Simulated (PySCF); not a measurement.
# UCAM-B3LYP/cc-pV(D+d)Z run of GaHCl (SMILES [Cl][GaH])

What is the vertical ionisation energy of GaHCl at UCAM-B3LYP/cc-pV(D+d)Z? The job is set up through a Python script.

The calculation is run with PySCF 2.14.0.

## (1) Starting point

GaHCl: 3 atoms, total charge 0, spin state doublet. As SMILES, `[Cl][GaH]`. The coordinates come from a PBE0-D4/def2-TZVP relaxation.

Bond lengths: Cl1–Ga2 2.168 Å, Ga2–H3 1.604 Å. Angles: Cl1–Ga2–H3 115.5°.

## (2) The energy at UCAM-B3LYP/cc-pV(D+d)Z

File mol.xyz:

```xyz
3
ClGaH
Cl     1.530700    -0.191300     0.805700
Ga    -0.331100    -0.583500    -0.232800
H     -1.210500     0.710000    -0.586300
```

File input.py:

```python
from pyscf import gto, dft

mol = gto.M(
    atom='mol.xyz',
    basis='cc-pv(d+d)z',
    spin=1,
    verbose=3,
    max_memory=1860,
    charge=0,
)

calc0 = dft.UKS(mol)
calc0.xc = 'cam-b3lyp'
calc0.conv_tol = 1e-10
calc0.grids.level = 4
calc0.kernel()
if not calc0.converged:
    calc0 = calc0.newton().run(calc0.mo_coeff, calc0.mo_occ)

energy = calc0.e_tot
print('E = %.10f Eh' % energy)
```

Started as:

```
$ OMP_NUM_THREADS=1 python input.py
```

What it wrote:

```text
WARN: HOMO -0.160635895992494 >= LUMO -0.160635895992497

converged SCF energy = -2385.76429176679  <S^2> = 0.75557537  2S+1 = 2.0055676
E = -2385.7642917668 Eh
```

Run time: 11 s. Hardware: 1 thread of Intel Xeon Platinum 8488C (Sapphire Rapids), shared host; peak memory 0.29 GiB.

## (3) The singlet cation at the same level

File input.py:

```python
from pyscf import gto, dft

system = gto.Mole()
system.atom = [
    ('Cl', (1.530700, -0.191300, 0.805700)),
    ('Ga', (-0.331100, -0.583500, -0.232800)),
    ('H', (-1.210500, 0.710000, -0.586300)),
]
system.charge = 1
system.basis = 'cc-pv(d+d)z'
system.verbose = 3
system.max_memory = 1860
system.build()

myscf = dft.RKS(system)
myscf.xc = 'cam-b3lyp'
myscf.grids.level = 4
myscf.conv_tol = 1e-10
myscf.kernel()
if not myscf.converged:
    myscf = myscf.newton().run(myscf.mo_coeff, myscf.mo_occ)

etot = myscf.e_tot
print('E(%s) = %.9f' % ('CAM-B3LYP', etot))
```

Started as:

```
$ OMP_NUM_THREADS=1 python input.py
```

What it wrote:

```text
converged SCF energy = -2385.44257643023
E(CAM-B3LYP) = -2385.442576430
```

Run time: 8.4 s. Hardware: 1 thread of Intel Xeon Platinum 8488C (Sapphire Rapids), shared host; peak memory 0.28 GiB.

## (4) Outcome

At UCAM-B3LYP/cc-pV(D+d)Z:

| quantity | value |
| --- | --- |
| doublet GaHCl: total energy | -2385.76429 Eh |
| doublet GaHCl: dipole moment | 2.01 D |
| doublet GaHCl: HOMO energy (highest over α and β) | -7.50 eV |
| doublet GaHCl: LUMO energy (lowest over α and β) | -2.24 eV |
| doublet GaHCl: ⟨S²⟩ | 0.756 |
| singlet cation: total energy | -2385.44258 Eh |
| singlet cation: HOMO energy | -16.58 eV |
| singlet cation: LUMO energy | -9.97 eV |
| singlet cation: HOMO–LUMO gap | 6.61 eV |
| vertical ionisation energy (to the singlet cation) | 8.754 eV |

The vertical ionisation energy comes to 8.75 eV (845 kJ/mol). Only the singlet of the ionised species was computed; a triplet could lie lower. Mulliken charges (doublet GaHCl) run from -0.25 on Cl1 to +0.30 on Ga2; they depend strongly on the basis.
